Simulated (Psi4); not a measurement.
# InCNClF (SMILES N#[C][In]([F])[Cl]): PBE0/def2-SVP (core potential)

What is the energy change on altering one bond length of InCNClF at PBE0/def2-SVP (core potential)? 

The calculation is run with Psi4 1.11.

### Step 1. The molecule

InCNClF: 5 atoms, total charge 0, spin state singlet. SMILES: `N#[C][In]([F])[Cl]`. Geometry: relaxed at PBE0-D4/def2-TZVP.

Bond lengths: N1–C2 1.152 Å, C2–In3 2.082 Å, In3–F4 1.924 Å, In3–Cl5 2.280 Å. Angles: N1–C2–In3 178.9°, C2–In3–F4 118.2°, C2–In3–Cl5 125.8°, F4–In3–Cl5 115.9°.

### Step 2. Energy and forces at PBE0/def2-SVP (core potential)

File cclfinn.py:

```python
import psi4

psi4.set_memory('2200 MB')
psi4.set_num_threads(1)
psi4.set_output_file('cclfinn.out', False)

m = psi4.geometry("""
0 1
N     -1.392600     1.451400     1.648800
C     -0.781900     0.784400     0.934900
In     0.330400    -0.389600    -0.376400
F      0.434400    -2.280900    -0.039700
Cl     1.459700     0.361000    -2.209100
symmetry c1
""")

psi4.set_options(dict(puream=True, e_convergence=1e-09, d_convergence=1e-08, scf_type='pk', dft_radial_points=99, dft_spherical_points=590))

E, wfn = psi4.gradient('pbe0/def2-SVP', return_wfn=True)
psi4.oeprop(wfn, 'MULLIKEN_CHARGES', 'QUADRUPOLE', 'LOWDIN_CHARGES')
print('gradient / Eh bohr^-1')
print(E.np.round(6))
print(f'energy = {wfn.energy():.10f} Eh')
```

Command:

```bash
$ python cclfinn.py
```

cclfinn.out:

```text
[...]
    !!!  WARNING: ECP capability is in beta. Please check occupations closely.  !!!
[...]
  Running in c1 symmetry.
[...]
  Nuclear repulsion =  275.341192797407359
[...]
  Multiplicity = 1
[...]
  Nalpha       = 30
  Nbeta        = 30
[...]
    Number of basis functions: 86
[...]
   @RKS iter   1:  -842.24041065868312   -1.39912e+00   7.40009e-03 DIIS/ADIIS
[...]
   @RKS iter  12:  -842.42798688062499   -4.88853e-12   6.09727e-09 DIIS
[...]
    Orbital Energies [Eh]
    ---------------------
    Doubly Occupied:
       1A   -101.702654     2A    -24.740343     3A    -14.424367
       4A    -10.289639     5A     -9.553423     6A     -7.292638
       7A     -7.286336     8A     -7.285606     9A     -4.799837
      10A     -3.201650    11A     -3.193221    12A     -3.191209
      13A     -1.144672    14A     -0.947812    15A     -0.899567
      16A     -0.873187    17A     -0.869075    18A     -0.867216
      19A     -0.859355    20A     -0.821887    21A     -0.547305
      22A     -0.456197    23A     -0.421204    24A     -0.408933
      25A     -0.403981    26A     -0.389139    27A     -0.385634
      28A     -0.382787    29A     -0.364393    30A     -0.357856
[...]
  @RKS Final Energy:  -842.42798688062499
   => Energetics <=
    Nuclear Repulsion Energy =            275.3411927974073592
    One-Electron Energy =               -1782.6715064537329454
    Two-Electron Energy =                 716.0315789884277820
    DFT Exchange-Correlation Energy =     -51.1292522127270885
    Empirical Dispersion Energy =           0.0000000000000000
    VV10 Nonlocal Energy =                  0.0000000000000000
    Total Energy =                       -842.4279868806249851
[...]
  -Total Gradient:
     Atom            X                  Y                   Z
    ------   -----------------  -----------------  -----------------
       1        0.010617499033    -0.011205434186    -0.012515926052
       2       -0.008670207929     0.008443908463     0.010401421194
       3        0.003243795653    -0.002130329551    -0.004153701399
       4       -0.000501643225     0.008476234689    -0.001460259899
       5       -0.004711246414    -0.003571607916     0.007756821014
[...]
 Multipole Moments:
 ------------------------------------------------------------------------------------
     Multipole            Electronic (a.u.)      Nuclear  (a.u.)        Total (a.u.)
 ------------------------------------------------------------------------------------
 L = 1.  Multiply by 2.5417464519 to convert [e a0] to [Debye]
 Dipole X            :         -0.0088948            0.3220593            0.3131645
 Dipole Y            :        -12.0129588           12.0493539            0.0363951
 Dipole Z            :          3.1182579           -3.5816097           -0.4633518
 Magnitude           :                                                    0.5604386
 L = 2.  Multiply by 1.3450342976 to convert [e a0^2] to [Debye ang]
 Quadrupole XX       :       -216.8834670          178.3746138          -38.5088532
 Quadrupole XY       :         66.4335412          -63.3750899            3.0584513
[...]
  Mulliken Charges: (a.u.)
   Center  Symbol    Alpha    Beta     Spin     Total
       1     N     3.48134  3.48134  0.00000  0.03732
       2     C     3.11142  3.11142  0.00000 -0.22284
       3    IN    10.08899 10.08899  0.00000  0.82203
       4     F     4.71203  4.71203  0.00000 -0.42406
       5    CL     8.60622  8.60622  0.00000 -0.21245
   Total alpha = 30.00000, Total beta = 30.00000, Total charge = -0.00000
  Lowdin Charges: (a.u.)
   Center  Symbol    Alpha    Beta     Spin     Total
       1     N     3.50436  3.50436  0.00000 -0.00872
[...]
```

Standard output:

```text
gradient / Eh bohr^-1
[[ 0.010617 -0.011205 -0.012516]
 [-0.00867   0.008444  0.010401]
 [ 0.003244 -0.00213  -0.004154]
 [-0.000502  0.008476 -0.00146 ]
 [-0.004711 -0.003572  0.007757]]
energy = -842.4279868806 Eh
```

Run time: 18 s. Hardware: 1 thread of AMD EPYC 7R43 (Zen 3), shared host; peak memory 0.79 GiB.

### Step 3. The distorted shape, same level

File cclfinn.inp:

```
memory 2200 mb

molecule molecule1 {
  N     -2.97782854     3.12086002     3.52047851
  C     -1.47757686     1.48230117     1.76670495
  In     0.62436551    -0.73623730    -0.71129291
  F      0.82089703    -4.31027632    -0.07502213
  Cl     2.75843322     0.68219113    -4.17459398
  units au
  symmetry c1
  no_reorient
  no_com
}

set puream true
set e_convergence 1e-09
set d_convergence 1e-08
set scf_type pk
set dft_radial_points 99
set dft_spherical_points 590

result = gradient("pbe0/def2-SVP")
```

Command:

```bash
$ psi4 -i cclfinn.inp -o cclfinn.out -n 1
```

cclfinn.out:

```text
[...]
    !!!  WARNING: ECP capability is in beta. Please check occupations closely.  !!!
[...]
  Running in c1 symmetry.
[...]
  Nuclear repulsion =  267.285799175865293
[...]
  Multiplicity = 1
[...]
  Nalpha       = 30
  Nbeta        = 30
[...]
    Number of basis functions: 86
[...]
   @RKS iter   1:  -842.15132920628059   -1.69619e+00   6.71521e-03 DIIS/ADIIS
[...]
   @RKS iter  13:  -842.29175741269057   -1.40972e-11   6.37643e-09 DIIS
[...]
    Orbital Energies [Eh]
    ---------------------
    Doubly Occupied:
       1A   -101.703752     2A    -24.741602     3A    -14.497664
       4A    -10.361426     5A     -9.554506     6A     -7.293790
       7A     -7.287368     8A     -7.286664     9A     -4.801321
      10A     -3.202746    11A     -3.195012    12A     -3.192820
      13A     -1.145678    14A     -0.900915    15A     -0.879283
      16A     -0.870454    17A     -0.868449    18A     -0.860895
      19A     -0.833800    20A     -0.822992    21A     -0.579584
      22A     -0.470696    23A     -0.420572    24A     -0.409019
      25A     -0.408315    26A     -0.381770    27A     -0.366119
      28A     -0.358263    29A     -0.332616    30A     -0.330281
[...]
  @RKS Final Energy:  -842.29175741269057
   => Energetics <=
    Nuclear Repulsion Energy =            267.2857991758652929
    One-Electron Energy =               -1766.4294725044878760
    Two-Electron Energy =                 707.7815151491028018
    DFT Exchange-Correlation Energy =     -50.9295992331708831
    Empirical Dispersion Energy =           0.0000000000000000
    VV10 Nonlocal Energy =                  0.0000000000000000
    Total Energy =                       -842.2917574126905720
[...]
 Multipole Moments:
 ------------------------------------------------------------------------------------
     Multipole            Electronic (a.u.)      Nuclear  (a.u.)        Total (a.u.)
 ------------------------------------------------------------------------------------
 L = 1.  Multiply by 2.5417464519 to convert [e a0] to [Debye]
 Dipole X            :        -37.3769743           37.6828528            0.3058784
 Dipole Y            :         11.9640070          -11.9163938            0.0476132
 Dipole Z            :         50.8811860          -51.3368687           -0.4556826
 Magnitude           :                                                    0.5508859
[...]
  -Total Gradient:
     Atom            X                  Y                   Z
    ------   -----------------  -----------------  -----------------
       1       -0.158520186948     0.173167189180     0.185298274581
       2        0.162560808523    -0.177963966293    -0.189926736018
       3        0.000977074539     0.000230308621    -0.001471720038
       4       -0.000302731160     0.008399888545    -0.001729685665
       5       -0.004706137642    -0.003912387825     0.007837061743
[...]
```

Wall time 18 s (1 thread of AMD EPYC 7R43 (Zen 3), shared host); peak memory 0.78 GiB.

### Step 4. Summary of results

At PBE0/def2-SVP (core potential):

| quantity | value |
| --- | --- |
| first shape: total energy | -842.42799 Eh |
| first shape: dipole moment | 1.42 D |
| first shape: HOMO energy | -9.74 eV |
| first shape: LUMO energy | -2.54 eV |
| first shape: HOMO–LUMO gap | 7.19 eV |
| first shape: largest force on an atom | 1.022 eV/Å |
| distorted shape: total energy | -842.29176 Eh |
| distorted shape: dipole moment | 1.40 D |
| distorted shape: HOMO energy | -8.99 eV |
| distorted shape: LUMO energy | -3.39 eV |
| distorted shape: HOMO–LUMO gap | 5.60 eV |
| distorted shape: largest force on an atom | 15.780 eV/Å |
| energy change with the N1–C2 bond stretched from 1.152 to 1.498 Å | 3.707 eV |

**Reading.** With the N1–C2 bond stretched from 1.152 to 1.498 Å the energy rises by 3.71 eV (358 kJ/mol). The first shape isn't relaxed at this level, so the change isn't measured from a minimum. The largest force (first shape) is 1.02 eV/Å: the shape isn't a stationary point for this species at this level.
